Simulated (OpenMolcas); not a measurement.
# Re⁶⁺ with 5 ligands (ammonia): CASSCF and CASPT2 levels and susceptibility

Aim: the ligand-field states of Re⁶⁺ in this surrounding, its lowest levels with spin-orbit coupling and its magnetic susceptibility.

Method: state-averaged CASSCF and CASPT2, spin-orbit coupling by RASSI with atomic mean-field integrals. Code: OpenMolcas 26.06.

## Step 1: Starting point

```
Species                           : Re⁶⁺ (rhenium, Z = 75, 69 electrons)
Basis                             : ANO-RCC-VTZP [8s7p5d3f2g1h], 219 functions with the ligands
Scalar Hamiltonian                : DKH2, point nucleus
Inactive shells                   : 1s 2s 2p 3s 3p 3d 4s 4p 4d 4f 5s 5p of the metal, and all ligand shells
Active space                      : 1 electron in 5 orbitals (5d)
Some configurations of this space : 5d
Orbitals                          : optimised for each spin and parity, averaged over all roots
```

The outer shells:

5d
```
5d [↑ ][  ][  ][  ][  ]
```

Re⁶⁺ is taken with 5 ligands (ammonia, fluoride on the axis) in trigonal bipyramid coordination (C3h) at 1.99 Å, the axial distance 1.871 Å. Ligand basis ANO-RCC-VDZP. The distances are assumed, not relaxed.

```xyz
15

Re    0.0000    0.0000    0.0000
N     1.9900    0.0000    0.0000
H     2.3721    0.9457    0.0000
H     2.3721   -0.4729    0.8190
H     2.3721   -0.4729   -0.8190
N    -0.9950    1.7234    0.0000
H    -2.0051    1.5814    0.0000
H    -0.7765    2.2907   -0.8190
H    -0.7765    2.2907    0.8190
N    -0.9950   -1.7234    0.0000
H    -0.3670   -2.5272    0.0000
H    -1.5956   -1.8179   -0.8190
H    -1.5956   -1.8179    0.8190
F     0.0000    0.0000    1.8706
F     0.0000    0.0000   -1.8706
```

The work runs as a chain of OpenMolcas steps in one folder; each step below is one input file. Labels, J, g values, rates, χT and fits are worked out afterwards by a script from the matrices that RASSI stores.

## Step 2: One- and two-electron integrals

The input, a.inp:

```
&GATEWAY
Coord
15

Re 0.0 0.0 0.0
N 1.990000 0.000000 0.000000
H 2.372099 0.945728 0.000000
H 2.372099 -0.472864 0.819024
H 2.372099 -0.472864 -0.819024
N -0.995000 1.723391 0.000000
H -2.005073 1.581435 0.000000
H -0.776537 2.290730 -0.819024
H -0.776537 2.290730 0.819024
N -0.995000 -1.723391 0.000000
H -0.367025 -2.527162 0.000000
H -1.595561 -1.817866 -0.819024
H -1.595561 -1.817866 0.819024
F 0.000000 0.000000 1.870600
F 0.000000 0.000000 -1.870600
Basis=Re.ANO-RCC-VTZP,F.ANO-RCC-VDZP,H.ANO-RCC-VDZP,N.ANO-RCC-VDZP
Group=NoSym
NoMove
AngMom=0.0 0.0 0.0
AMFI
RICD
&SEWARD
```

The run is started by

```bash
OMP_NUM_THREADS=1 MOLCAS_MEM=2457 MOLCAS_PROJECT=a pymolcas a.inp > a.log
```

Log:

```text
Basis set label: RE.ANO-RCC...8S7P5D3F2G1H.

      Electronic valence basis set:
      ------------------
      Associated Effective Charge  75.000000 au
      Associated Actual Charge     75.000000 au
      Nuclear Model: Point charge

      Shell  nPrim  nBasis  Cartesian Spherical Contaminant
         s      24       8        X
         p      21       7        X
         d      15       5                 X
         f      11       3                 X
         g       4       2                 X
         h       2       1                 X
                  Relativistic Douglas-Kroll-Hess integrals:
                    - DKH order of Hamiltonian: 2
                    - DKH order of Properties : 0
                  Atomic mean-field integrals
```

## Step 3: Reference wave functions, doublets, 5 roots

The input, a.inp:

```
&RASSCF
FileOrb=start.orb
Symmetry=1
Spin=2
nActEl=1 0 0
Inactive=59
Ras2=5
CIRoot=5 5 1
SDav=5
CIMx=300
Iter=150 100
PrWF=0.3
OrbListing=Nothing
MaxOrb=0
LevShft=1.0
>>> COPY $Project.JobIph JOB001
```

The run is started by

```bash
OMP_NUM_THREADS=1 MOLCAS_MEM=2457 MOLCAS_PROJECT=a pymolcas a.inp > a.log
```

start.orb holds start orbitals that the driver prepared beforehand, or those of the step before.

Log:

```text
Wave function specifications:
      -----------------------------

      Number of closed shell electrons         118
      Number of electrons in active shells       1
      Max number of holes in RAS1 space          0
      Max nr of electrons in RAS3 space          0
      Number of inactive orbitals               59
      Number of active orbitals                  5
      Number of secondary orbitals             155
      Spin quantum number                      0.5
      State symmetry                             1
Orbital specifications:
      -----------------------

      Symmetry species                           1
                                                 a
      Frozen orbitals                            0
      Inactive orbitals                         59
      Active orbitals                            5
      RAS1 orbitals                              0
      RAS2 orbitals                              5
      RAS3 orbitals                              0
      Secondary orbitals                       155
      Deleted orbitals                           0
      Number of basis functions                219
      Number of CSFs                             5
      Number of root(s) required                 5
      Iter CI   SX   CI       RASSCF       Energy    max ROT     max BLB   max BLB  Level Ln srch  Step   QN
          iter iter root      energy       change     param      element    value   shift minimum  type update
 Nr of preliminary CI iterations:   1
      Total energies have been shifted. Add               -17000.00 au
        1   1   15    0   -40.21471136    0.00E+00   1.57E-01*  59  62 1  5.52E-01*  1.17   0.00    SX    NO
        2   1   16    0   -41.37804077   -1.16E+00* -1.60E-01*  59  62 1  4.83E-01*  0.91   0.00    SX    NO
        3   1   17    0   -41.91072298   -5.33E-01* -1.05E-01*  59  62 1  2.83E-01*  0.68   0.00    SX    NO
        4   1   19    0   -42.10306073   -1.92E-01* -4.86E-02   52  64 1 -9.82E-02*  0.53   0.00    SX    NO
        5   1   18    0   -42.16401696   -6.10E-02*  5.67E-02   52  64 1 -6.65E-02*  0.53   1.64    QN   YES
        6   1   18    0   -42.19296421   -2.89E-02*  2.10E-02   59  62 1 -2.88E-02*  0.55   1.19    QN   YES
        7   1   16    0   -42.19776160   -4.80E-03*  1.43E-02   59  62 1 -1.89E-02*  0.54   1.43    QN   YES
        8   1   16    0   -42.19953492   -1.77E-03*  1.00E-02   59  62 1 -1.29E-02*  0.54   1.53    QN   YES
        9   1   16    0   -42.20011416   -5.79E-04* -2.97E-03   51 117 1  5.00E-03*  0.54   1.27    QN   YES
       10   1   14    0   -42.20019684   -8.27E-05*  9.58E-04   51 117 1  1.66E-03*  0.54   1.24    QN   YES
       11   1   12    0   -42.20020802   -1.12E-05* -2.85E-04   59  62 1  5.59E-04*  0.54   1.18    QN   YES
       12   1   11    0   -42.20020941   -1.39E-06* -1.45E-04   59  62 1  1.75E-04*  0.54   1.23    QN   YES
       13   1   10    0   -42.20020967   -2.60E-07* -9.00E-05   59  62 1  8.20E-05   0.54   1.34    QN   YES
       14   1    8    0   -42.20020973   -6.06E-08*  4.09E-05   56  63 1 -3.32E-05   0.54   1.35    QN   YES
       15   1    7    0   -42.20020974   -1.30E-08*  1.69E-05   56  63 1 -1.64E-05   0.54   1.31    QN   YES
       16   1    6    0   -42.20020975   -2.60E-09   8.37E-06   56  63 1 -7.43E-06   0.54   1.27    QN   YES
      Convergence after 16 iterations
       17   1    6    0   -42.20020975   -5.53E-10   8.37E-06   51  62 1 -3.22E-06   0.54   1.27    QN   YES
      Natural orbitals and occupation numbers for root  1
      sym 1:   0.000000   1.000000   0.000000  -0.000000   0.000000
      Natural orbitals and occupation numbers for root  2
      sym 1:  -0.000000  -0.000000   0.000000   1.000000   0.000000
      Natural orbitals and occupation numbers for root  3
      sym 1:   1.000000   0.000000   0.000000   0.000000   0.000000
::    RASSCF root number  1 Total energy: -17042.27120237
::    RASSCF root number  2 Total energy: -17042.27120236
::    RASSCF root number  3 Total energy: -17042.20459790
::    RASSCF root number  4 Total energy: -17042.20459784
::    RASSCF root number  5 Total energy: -17042.04944827
```

## Step 4: State interaction with spin-orbit coupling

The input, a.inp:

```
&RASSI
NrOfJobIphs=1 5
1 2 3 4 5
IphNames
JOB001
EJob
SpinOrbit
DIPRint=1.0
SOCoupling=1000.0
Subsets=2
Property=9
'ANGMOM' 1 'ANGMOM' 2 'ANGMOM' 3 'MLTPL  1' 1 'MLTPL  1' 2 'MLTPL  1' 3
'AMFI' 1 'AMFI' 2 'AMFI' 3
SOProperty=3
'ANGMOM' 1 'ANGMOM' 2 'ANGMOM' 3
```

Log:

```text
SPIN-FREE ENERGIES:
  (Shifted by EMIN (a.u.) =     -17042.2712023653)

 SF State       Relative EMIN(au)   Rel lowest level(eV)    D:o, cm**(-1)

     1             0.0000000000        0.0000000000              0.0000
     2             0.0000000071        0.0000001920              0.0015
     3             0.0666044662        1.8123998544          14617.9907
     4             0.0666045273        1.8124015177          14618.0041
     5             0.2217540903        6.0342362025          48669.3972
     Dipole printing threshold changed to   1.00000000E+00

++ Dipole transition strengths (spin-free states):
   -----------------------------------------------
     for osc. strength at least  1.00000000E+00

  ( Max oscillator strength is only    1.7810424568951682E-003 )
--
Eigenvalues of complex Hamiltonian:
   -----------------------------------
  (Shifted by EMIN (a.u.) =     -17042.2712023653)

 SO State       Relative EMIN(au)   Rel lowest level(eV)    D:o, cm**(-1)

     1            -0.0082568945        0.0000000000              0.0000
     2            -0.0082568945        0.0000000000              0.0000
     3             0.0044215522        0.3449981114           2782.5974
     4             0.0044215522        0.3449981114           2782.5974
     5             0.0633186778        1.9476705440          15709.0223
     6             0.0633186778        1.9476705440          15709.0223
     7             0.0724608284        2.1964411354          17715.4925
     8             0.0724608284        2.1964411354          17715.4925
     9             0.2230189269        6.2933357068          50759.1757
    10             0.2230189269        6.2933357068          50759.1757
Weights of the five most important spin-orbit-free states for each spin-orbit state.

 SO State  Total energy (au)           Spin-free states, spin, and weights
 -------------------------------------------------------------------------------------------------------
    1        -0.008257       1 0.5  0.4973    2 0.5  0.4973    5 0.5  0.0055    4 0.5  0.0000    3 0.5  0.0000
    2        -0.008257       1 0.5  0.4973    2 0.5  0.4973    5 0.5  0.0055    4 0.5  0.0000    3 0.5  0.0000
    3         0.004422       2 0.5  0.4782    1 0.5  0.4782    3 0.5  0.0218    4 0.5  0.0218    5 0.5  0.0000
    4         0.004422       2 0.5  0.4782    1 0.5  0.4782    3 0.5  0.0218    4 0.5  0.0218    5 0.5  0.0000
    5         0.063319       3 0.5  0.4782    4 0.5  0.4782    2 0.5  0.0218    1 0.5  0.0218    5 0.5  0.0000
    6         0.063319       3 0.5  0.4782    4 0.5  0.4782    2 0.5  0.0218    1 0.5  0.0218    5 0.5  0.0000
    7         0.072461       4 0.5  0.5000    3 0.5  0.5000    1 0.5  0.0000    2 0.5  0.0000    5 0.5  0.0000
    8         0.072461       4 0.5  0.5000    3 0.5  0.5000    1 0.5  0.0000    2 0.5  0.0000    5 0.5  0.0000
    9         0.223019       5 0.5  0.9945    2 0.5  0.0027    1 0.5  0.0027    3 0.5  0.0000    4 0.5  0.0000
   10         0.223019       5 0.5  0.9945    2 0.5  0.0027    1 0.5  0.0027    3 0.5  0.0000    4 0.5  0.0000
 -------------------------------------------------------------------------------------------------------
```

These steps took 2.2 min in all on 1 thread of Arm Neoverse V1, shared host.

Spin-free states:

```
  state  degeneracy  E (cm-1)
doublet           2         0
doublet           2     14618
doublet           1     48669
```

With spin-orbit coupling:

| E (cm-1) | Degeneracy | 2S+1 | g |
| --- | --- | --- | --- |
| 0.0 | 2 | 2 | 0.08 0.17 0.17 |
| 2783 | 2 | 2 | 0.00 0.00 3.69 |
| 15709 | 2 | 2 | 0.00 0.00 0.93 |
| 17715 | 2 | 2 | 0.00 0.00 2.85 |
| 50759 | 2 | 2 | 1.99 2.17 2.17 |

Principal g values are given for doublets only; a zero marks a field direction without first-order Zeeman splitting.

Powder χT (cm³ K/mol): 0.00 at 2 K, 0.00 at 5 K, 0.00 at 10 K, 0.00 at 20 K, 0.01 at 50 K, 0.01 at 100 K, 0.02 at 150 K, 0.02 at 200 K, 0.03 at 250 K, 0.03 at 300 K.

The orbitals of the open shell are 55 to 80 % metal; the Mulliken charge of the metal is +2.41 e.

## Step 5: CASPT2: IPEA 0.25, imaginary shift 0.1 (29 orbitals frozen, the lowest in energy)

The input, a.inp:

```
>>> COPY JOB001 $Project.JobIph
&CASPT2
Multistate=5 1 2 3 4 5
NoMult
Frozen=29
IPEA=0.25
Imaginary=0.1
MaxIter=60
WThr=0.0 0.3 0.05
PrWF=0.5
NoMix
```

The run is started by

```bash
OMP_NUM_THREADS=1 MOLCAS_MEM=2457 MOLCAS_PROJECT=a pymolcas a.inp > a.log
```

Log:

```text
Orbital specifications:
      -----------------------

      Symmetry species                           1
                                                 a
      Frozen orbitals                           29
      Inactive orbitals                         30
      Active orbitals                            5
      Secondary orbitals                       155
      Deleted orbitals                           0
      Number of basis functions                219
Type of calculation                        SS-CASPT2
      Fock operator                              state-specific
      IPEA shift                                 0.25
      Real shift                                 0.00
      Imaginary shift                            0.10
      The input orbitals will be transformed to quasi-canonical
Reference energy:      -17042.2712023653
      E2 (Non-variational):      -2.3002444589
      Shift correction:          -0.0019168323
      E2 (Variational):          -2.3021612912
      Total energy:          -17044.5733636565
      Residual norm:              0.0000000916
      Reference weight:           0.66618
      Contributions to the CASPT2 correlation energy
      Active & Virtual Only:          0.0000000004
      One Inactive Excited:          -0.0965449097
      Two Inactive Excited:          -2.2036995496
Reference energy:      -17042.2712023583
      E2 (Non-variational):      -2.3002439873
      Shift correction:          -0.0019168234
      E2 (Variational):          -2.3021608108
      Total energy:          -17044.5733631690
      Residual norm:              0.0000000915
      Reference weight:           0.66618
      Contributions to the CASPT2 correlation energy
      Active & Virtual Only:          0.0000000004
      One Inactive Excited:          -0.0965444300
      Two Inactive Excited:          -2.2036995577
::    CASPT2 Root  1     Total energy: -17044.57336366
::    CASPT2 Root  2     Total energy: -17044.57336317
::    CASPT2 Root  3     Total energy: -17044.52603558
::    CASPT2 Root  4     Total energy: -17044.52603537
::    CASPT2 Root  5     Total energy: -17044.36019850
```

Time for this run: 4.6 min (1 thread of Arm Neoverse V1, shared host).

SS-CASPT2: lowest energy less the reference's lowest, -2.3022 hartree; reference weights 0.660 to 0.666.

States without spin-orbit coupling:

```
  state  degeneracy  E (cm-1)
doublet           2         0
doublet           2     10387
doublet           1     46784
```

With spin-orbit coupling:

```
E (cm-1)  Degeneracy  2S+1               g
       0           2     2  0.08 0.17 0.17
    2530           2     2  0.00 0.00 3.46
   11760           2     2  0.00 0.00 0.70
   13500           2     2  0.00 0.00 2.85
   48900           2     2  1.99 2.17 2.17
```

Powder χT (cm³ K/mol): 0.00 at 2 K, 0.00 at 5 K, 0.00 at 10 K, 0.00 at 20 K, 0.01 at 50 K, 0.01 at 100 K, 0.02 at 150 K, 0.02 at 200 K, 0.03 at 250 K, 0.03 at 300 K.

## Step 6: CASPT2: IPEA 0.5, imaginary shift 0.1 (29 orbitals frozen, the lowest in energy)

Edit a.inp of step 5 so:

```diff
@@ -5,3 +5,3 @@
 Frozen=29
-IPEA=0.25
+IPEA=0.5
 Imaginary=0.1
```

Log:

```text
Orbital specifications:
      -----------------------

      Symmetry species                           1
                                                 a
      Frozen orbitals                           29
      Inactive orbitals                         30
      Active orbitals                            5
      Secondary orbitals                       155
      Deleted orbitals                           0
      Number of basis functions                219
Type of calculation                        SS-CASPT2
      Fock operator                              state-specific
      IPEA shift                                 0.50
      Real shift                                 0.00
      Imaginary shift                            0.10
      The input orbitals will be transformed to quasi-canonical
Reference energy:      -17042.2712023653
      E2 (Non-variational):      -2.2922287143
      Shift correction:          -0.0018337778
      E2 (Variational):          -2.2940624921
      Total energy:          -17044.5652648574
      Residual norm:              0.0000009146
      Reference weight:           0.66987
      Contributions to the CASPT2 correlation energy
      Active & Virtual Only:          0.0000000004
      One Inactive Excited:          -0.0928642366
      Two Inactive Excited:          -2.1993644781
Reference energy:      -17042.2712023583
      E2 (Non-variational):      -2.2922280608
      Shift correction:          -0.0018337679
      E2 (Variational):          -2.2940618288
      Total energy:          -17044.5652641870
      Residual norm:              0.0000009139
      Reference weight:           0.66987
      Contributions to the CASPT2 correlation energy
      Active & Virtual Only:          0.0000000004
      One Inactive Excited:          -0.0928635946
      Two Inactive Excited:          -2.1993644667
::    CASPT2 Root  1     Total energy: -17044.56526486
::    CASPT2 Root  2     Total energy: -17044.56526419
::    CASPT2 Root  3     Total energy: -17044.52073916
::    CASPT2 Root  4     Total energy: -17044.52073891
::    CASPT2 Root  5     Total energy: -17044.35108225
```

This run took 4.6 min in all on 1 thread of Arm Neoverse V1, shared host.

SS-CASPT2: lowest energy less the reference's lowest, -2.2941 hartree; reference weights 0.662 to 0.670.

Spin-free states:

```
  state  degeneracy  E (cm-1)
doublet           2         0
doublet           2      9772
doublet           1     47008
```

With spin-orbit coupling:

| E (cm-1) | Degeneracy | 2S+1 | g |
| --- | --- | --- | --- |
| 0 | 2 | 2 | 0.08 0.17 0.17 |
| 2470 | 2 | 2 | 0.00 0.00 3.40 |
| 11200 | 2 | 2 | 0.00 0.00 0.64 |
| 12880 | 2 | 2 | 0.00 0.00 2.85 |
| 49120 | 2 | 2 | 1.99 2.17 2.17 |

Powder χT (cm³ K/mol): 0.00 at 2 K, 0.00 at 5 K, 0.00 at 10 K, 0.00 at 20 K, 0.01 at 50 K, 0.01 at 100 K, 0.02 at 150 K, 0.02 at 200 K, 0.03 at 250 K, 0.03 at 300 K.

## Step 7: The methods side by side

A. CASSCF
B. SS-CASPT2, IPEA 0.25, imaginary shift 0.1 (29 orbitals frozen, the lowest in energy)
C. SS-CASPT2, IPEA 0.5, imaginary shift 0.1 (29 orbitals frozen, the lowest in energy)

```
method  ground state  first state of that spin (cm-1)  first gap with spin-orbit (cm-1)  χT at 300 K
     A       doublet                    doublet 14620                            2782.6         0.03
     B       doublet                    doublet 10390                            2527.0         0.03
     C       doublet                     doublet 9772                            2466.8         0.03
```

## Step 8: Results

| quantity | value |
| --- | --- |
| method | SS-CASPT2, IPEA 0.25, imaginary shift 0.1 (29 orbitals frozen, the lowest in energy) |
| spin-free ground state | doublet, 2-fold in its orbital part |
| first state of the same spin within the active space | doublet at 10400 cm⁻¹ |
| lowest level | 2-fold, g = 0.08, 0.17, 0.17 |
| next level | 2527.0 cm⁻¹ |
| χT at 300 K | 0.03 cm³ K/mol |
| effective moment at 300 K | 0.50 μB |

Cost by method:

```
                                                                                 method  time of its own steps  time with the reference
                                                                              A. CASSCF                2.2 min                  2.2 min
B. SS-CASPT2, IPEA 0.25, imaginary shift 0.1 (29 orbitals frozen, the lowest in energy)                4.6 min                  6.8 min
 C. SS-CASPT2, IPEA 0.5, imaginary shift 0.1 (29 orbitals frozen, the lowest in energy)                4.6 min                  6.8 min
```

Times are of one thread on a shared host.

What this shows: The spin-free ground state (doublet) is 2-fold and keeps the highest spin of the shell. χT at 300 K is 0.03, against 0.38 cm³ K/mol for the spin alone, so orbital moment lowers it. The frozen orbitals are chosen by energy, so an outer shell of the metal can be frozen while a deeper shell elsewhere is correlated. The bonds are covalent and no ligand orbital is active, so the numbers are rough.
